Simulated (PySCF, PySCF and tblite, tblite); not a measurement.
# C₄H₉NOSi₂: a path driven as rotation about a bond, and NMR exchange

Aim: the barrier and rate of rotation about a bond in C₄H₉NOSi₂ (`[H]/N=C\[C@@]1([SiH3])C=CO[SiH2]1`), and what it does to NMR lines.

Programs: PySCF 2.14.0 with density-fitted response routines of our own, and tblite 0.8.0. All values are computed, except where a source is named. Atoms count from 0 throughout.

### 1 The molecule as given

17 atoms, charge 0, multiplicity 1; geometry from: force field or distance geometry start.

Bonds of the start (Å): C1–C2 1.53, C1–H9 1.11, C2–C4 1.54, C2–Si3 1.85, C2–Si7 1.97, C4–C5 1.34, C4–H13 1.09, C5–H14 1.08, C5–O6 1.38, N0–C1 1.28, N0–H8 1.03, O6–Si7 1.69, Si3–H10 1.49, Si3–H11 1.47, Si3–H12 1.48, Si7–H15 1.49, Si7–H16 1.49.

### 2 GFN2-xTB relaxation, start minimum

Job settings and geometry (Å):

```
{"job": {"xc": "GFN2-xTB", "basis": "xTB", "kind": "relax"}, "charge": 0, "multiplicity": 1}
N      0.126000     0.850100    -2.563200
C      0.562500     0.062100    -1.655200
C      0.222600     0.125700    -0.163800
Si     1.647300     0.595800     0.914600
C     -1.123200     0.817200     0.120100
C     -2.110100     0.038700     0.590500
O     -1.880300    -1.303200     0.835700
Si    -0.264100    -1.666700     0.486700
H     -0.539700     1.535000    -2.185800
H      1.290100    -0.715800    -1.955200
H      1.293700     0.558000     2.365400
H      2.090300     1.967800     0.616000
H      2.796700    -0.316600     0.694400
H     -1.265500     1.878600    -0.066600
H     -3.114100     0.358900     0.843500
H      0.441500    -2.107200     1.723200
H     -0.180700    -2.666500    -0.610300
```

The run is started by

```sh
OMP_NUM_THREADS=1 python ens_run.py task.json out
```

One launch serves the whole session.

Standard output:

```text
step      E/eV     max force
  0    -641.56995    2.550
  1    -641.73412    1.551
  2    -641.80760    0.782
  3    -641.83219    0.538
  4    -641.85505    0.361
  5    -641.86649    0.342
  6    -641.87791    0.364
  7    -641.89023    0.317
  8    -641.89999    0.297
  9    -641.90555    0.162
 10    -641.91039    0.143
 11    -641.91479    0.159
 12    -641.91956    0.203
 13    -641.92508    0.191
 14    -641.93183    0.212
 15    -641.93984    0.210
 16    -641.94825    0.188
 17    -641.95464    0.161
 18    -641.95820    0.108
 19    -641.96032    0.100
 20    -641.96187    0.102
 21    -641.96326    0.094
 22    -641.96485    0.099
 23    -641.96658    0.135
 24    -641.96818    0.113
 25    -641.96942    0.091
 26    -641.97035    0.091
 27    -641.97122    0.073
 28    -641.97210    0.080
 29    -641.97289    0.064
 30    -641.97353    0.077
 31    -641.97414    0.069
 32    -641.97478    0.078
 33    -641.97545    0.062
 34    -641.97602    0.058
 35    -641.97647    0.062
 36    -641.97691    0.056
 37    -641.97750    0.067
 38    -641.97827    0.072
 39    -641.97907    0.071
 40    -641.97975    0.055
 41    -641.98030    0.052
 42    -641.98085    0.066
 43    -641.98136    0.054
 44    -641.98172    0.042
 45    -641.98196    0.031
 46    -641.98216    0.039
 47    -641.98240    0.049
 48    -641.98267    0.041
 49    -641.98293    0.045
 50    -641.98316    0.049
 51    -641.98344    0.045
 52    -641.98382    0.048
 53    -641.98425    0.045
 54    -641.98461    0.045
 55    -641.98486    0.044
 56    -641.98510    0.043
 57    -641.98541    0.045
 58    -641.98579    0.049
 59    -641.98620    0.051
 60    -641.98658    0.054
 61    -641.98698    0.067
 62    -641.98738    0.059
 63    -641.98767    0.033
 64    -641.98783    0.025
 65    -641.98795    0.029
 66    -641.98807    0.050
 67    -641.98823    0.040
 68    -641.98841    0.020
 69    -641.98846    0.011
 70    -641.98848    0.012
 71    -641.98849    0.011
 72    -641.98851    0.015
 73    -641.98854    0.012
 74    -641.98856    0.009
 75    -641.98857    0.009
 76    -641.98858    0.007
 77    -641.98859    0.007
 78    -641.98860    0.008
 79    -641.98861    0.007
 80    -641.98862    0.006
 81    -641.98863    0.006
 82    -641.98863    0.006
 83    -641.98864    0.007
 84    -641.98864    0.005
 85    -641.98865    0.005
 86    -641.98865    0.005
 87    -641.98865    0.005
 88    -641.98866    0.006
 89    -641.98866    0.007
 90    -641.98867    0.007
 91    -641.98867    0.006
 92    -641.98868    0.008
 93    -641.98869    0.008
 94    -641.98870    0.009
 95    -641.98870    0.010
 96    -641.98871    0.007
 97    -641.98872    0.008
 98    -641.98873    0.009
 99    -641.98874    0.008
100    -641.98875    0.008
101    -641.98875    0.006
102    -641.98876    0.006
103    -641.98877    0.006
104    -641.98878    0.008
105    -641.98878    0.006
106    -641.98879    0.005
107    -641.98879    0.005
108    -641.98879    0.005
109    -641.98880    0.006
110    -641.98880    0.004
111    -641.98880    0.004
112    -641.98880    0.003
113    -641.98880    0.003
```

The energy fell by 0.419 eV, and the atoms moved 0.25 Å (root mean square).

### 3 Relaxed scan, rotation

Job settings and geometry (Å):

```
{"job": {"xc": "GFN2-xTB", "basis": "xTB", "coordinate": [["t", [2, 1, 0, 8], 0.5], ["t", [9, 1, 0, 8], 0.5]], "kind": "drive"}, "charge": 0, "multiplicity": 1}
N      0.109577     0.637398    -2.537355
C      0.663029     0.079437    -1.556913
C      0.232515     0.023416    -0.136587
Si     1.646684     0.696638     0.966174
C     -1.012435     0.808679     0.151744
C     -2.013660     0.116508     0.669582
O     -1.828513    -1.225897     0.870114
Si    -0.358841    -1.749113     0.347442
H     -0.757823     1.125714    -2.315860
H      1.584798    -0.457162    -1.774579
H      1.232969     0.626817     2.367333
H      1.901176     2.089771     0.594632
H      2.840603    -0.116794     0.732712
H     -1.063593     1.867788    -0.036349
H     -2.982790     0.478768     0.970608
H      0.340269    -2.353912     1.473402
H     -0.540963    -2.636023    -0.796010
```

Standard output:

```text
point  coordinate     E/eV
  0    103.800     -641.92907
  1    117.800     -641.75659
  2    132.100     -641.48577
  3    147.400     -641.16106
  4    164.900     -641.00383
  5    179.900     -641.00498
  6    194.700     -641.00710
  7    212.200     -641.12863
  8    227.600     -641.43918
  9    241.900     -641.69595
 10    255.900     -641.86224
 11    269.800     -641.91577
```

The highest point is number 4, 21.3 kcal/mol above the first.

### 4 Nudged elastic band, leg 1

Changed since step 3:

```diff
@@ -1,2 +1,2 @@
-{"job": {"xc": "GFN2-xTB", "basis": "xTB", "coordinate": [["t", [2, 1, 0, 8], 0.5], ["t", [9, 1, 0, 8], 0.5]], "kind": "drive"}, "charge": 0, "multiplicity": 1}
+{"job": {"xc": "GFN2-xTB", "basis": "xTB", "kind": "neb"}, "charge": 0, "multiplicity": 1}
 N      0.109577     0.637398    -2.537355
```

Standard output:

```text
image   E - E0 / eV
  0       0.0000
  1       0.2977
  2       4.9629
  3       2.7583
  4       0.0907
  5       0.0732
  6       0.0683
```

The run did not converge, so its numbers are no properties of the molecule.

### 5 Saddle search, leg 1

Job settings and geometry (Å):

```
{"job": {"xc": "GFN2-xTB", "basis": "xTB", "kind": "saddle"}, "charge": 0, "multiplicity": 1}
N     -0.029838     0.697068    -2.396935
C      0.603803     0.118099    -1.521764
C      0.218419     0.025930    -0.074457
Si     1.654912     0.685810     0.997295
C     -1.026916     0.796708     0.240519
C     -2.031662     0.083887     0.720003
O     -1.836844    -1.263187     0.894247
Si    -0.355575    -1.756783     0.377671
H     -0.508902     1.224651    -3.067060
H      1.534037    -0.446490    -1.751532
H      1.296393     0.599143     2.413307
H      1.903862     2.085795     0.645028
H      2.856916    -0.109788     0.737964
H     -1.084279     1.855731     0.059706
H     -3.012627     0.425240     1.007129
H      0.331413    -2.388825     1.498558
H     -0.513114    -2.632988    -0.779676
```

Standard output:

```text
step      E/eV     max force
  0    -641.00383   0.2616
  1    -641.00752   0.1918
  2    -641.00881   0.1619
  3    -641.00929   0.1083
  4    -641.00954   0.0510
  5    -641.00961   0.0146
  6    -641.00964   0.0010
lowest wavenumbers (cm-1): -1112.2 61.2 77.7 119.9 150.0 194.4
```

Point group C1; 1 imaginary mode, 1112i cm⁻¹, carried by H8, N0. Steps downhill from it reached both ends.

At the saddle the angle C1–N0–H8 (178°) is nearly straight.

### 6 Shieldings, start: PBE0/pcSseg-1 in methanol

Job settings and geometry (Å):

```
{"job": {"kind": "nmr", "xc": "PBE0", "basis": "pcSseg-1", "solvent": "methanol", "pop": false}, "charge": 0, "multiplicity": 1}
N      0.109577     0.637398    -2.537355
C      0.663029     0.079437    -1.556913
C      0.232515     0.023416    -0.136587
Si     1.646684     0.696638     0.966174
C     -1.012435     0.808679     0.151744
C     -2.013660     0.116508     0.669582
O     -1.828513    -1.225897     0.870114
Si    -0.358841    -1.749113     0.347442
H     -0.757823     1.125714    -2.315860
H      1.584798    -0.457162    -1.774579
H      1.232969     0.626817     2.367333
H      1.901176     2.089771     0.594632
H      2.840603    -0.116794     0.732712
H     -1.063593     1.867788    -0.036349
H     -2.982790     0.478768     0.970608
H      0.340269    -2.353912     1.473402
H     -0.540963    -2.636023    -0.796010
```

Standard output:

```text
coarse grid: 15320 points
cycle   1  E = -866.0125313432  dE =  1.165e+00  |g| = 6.953e-01  |ddm| = 3.904e+00
cycle   2  E = -865.9113434459  dE =  1.012e-01  |g| = 1.017e+00  |ddm| = 1.446e+00
cycle   3  E = -866.1040812972  dE = -1.927e-01  |g| = 1.167e-01  |ddm| = 9.315e-01
cycle   4  E = -866.1063521880  dE = -2.271e-03  |g| = 5.950e-02  |ddm| = 1.454e-01
cycle   5  E = -866.1072095177  dE = -8.573e-04  |g| = 1.336e-02  |ddm| = 6.524e-02
cycle   6  E = -866.1072481139  dE = -3.860e-05  |g| = 4.072e-03  |ddm| = 1.417e-02
cycle   7  E = -866.1072517703  dE = -3.656e-06  |g| = 7.254e-04  |ddm| = 3.866e-03
final grid: 139232 points
cycle   8  E = -866.1617925854  dE = -2.295e-05  |g| = 1.061e-02  |ddm| = 3.046e-02
cycle   9  E = -866.1617627280  dE =  2.986e-05  |g| = 1.642e-02  |ddm| = 2.093e-02
cycle  10  E = -866.1618143595  dE = -5.163e-05  |g| = 1.617e-03  |ddm| = 1.316e-02
cycle  11  E = -866.1618149402  dE = -5.807e-07  |g| = 2.652e-04  |ddm| = 1.517e-03
cycle  12  E = -866.1618149513  dE = -1.110e-08  |g| = 1.407e-04  |ddm| = 2.930e-04
cycle  13  E = -866.1618149557  dE = -4.429e-09  |g| = 3.895e-05  |ddm| = 1.560e-04
cycle  14  E = -866.1618149560  dE = -2.951e-10  |g| = 1.392e-05  |ddm| = 3.953e-05
converged SCF energy = -866.1618149560

GIAO shielding tensors (ppm)
atom      isotropic    diamagn.    paramagn.     s11        s22        s33       span
  0 N      -51.729     327.050    -378.779   -339.843    -73.344    258.001    597.845
  1 C        7.982     251.110    -243.129   -112.402     12.641    123.705    236.107
  2 C      144.790     259.776    -114.986    115.900    138.429    180.040     64.140
  3 Si     413.196     880.685    -467.489    374.836    404.215    460.536     85.700
  4 C       78.102     258.106    -180.003    -24.749    111.726    147.331    172.080
  5 C       28.462     251.097    -222.635    -73.943     69.412     89.917    163.860
  6 O      227.231     398.150    -170.919    144.428    257.416    279.850    135.422
  7 Si     344.337     881.142    -536.805    314.421    331.327    387.262     72.841
  8 H       21.383      36.043     -14.660     12.919     22.785     28.447     15.529
  9 H       23.780      30.324      -6.544     21.349     21.518     28.472      7.123
 10 H       27.819      29.714      -1.895     24.408     26.459     32.590      8.182
 11 H       27.768      29.649      -1.881     24.060     26.148     33.096      9.036
 12 H       27.345      29.717      -2.372     24.055     25.329     32.651      8.596
 13 H       26.161      34.069      -7.908     25.260     26.166     27.056      1.797
 14 H       24.828      29.901      -5.073     22.010     24.528     27.945      5.935
 15 H       26.361      29.677      -3.316     23.153     24.779     31.149      7.996
 16 H       26.490      29.497      -3.008     23.130     24.619     31.720      8.589
```

It took 35 s on 1 thread of Arm Neoverse V1, shared host; peak memory 0.97 GiB.

In short: HOMO -6.72 eV, LUMO -0.25 eV; dipole 2.65 D.

[end of part 1 of 2]
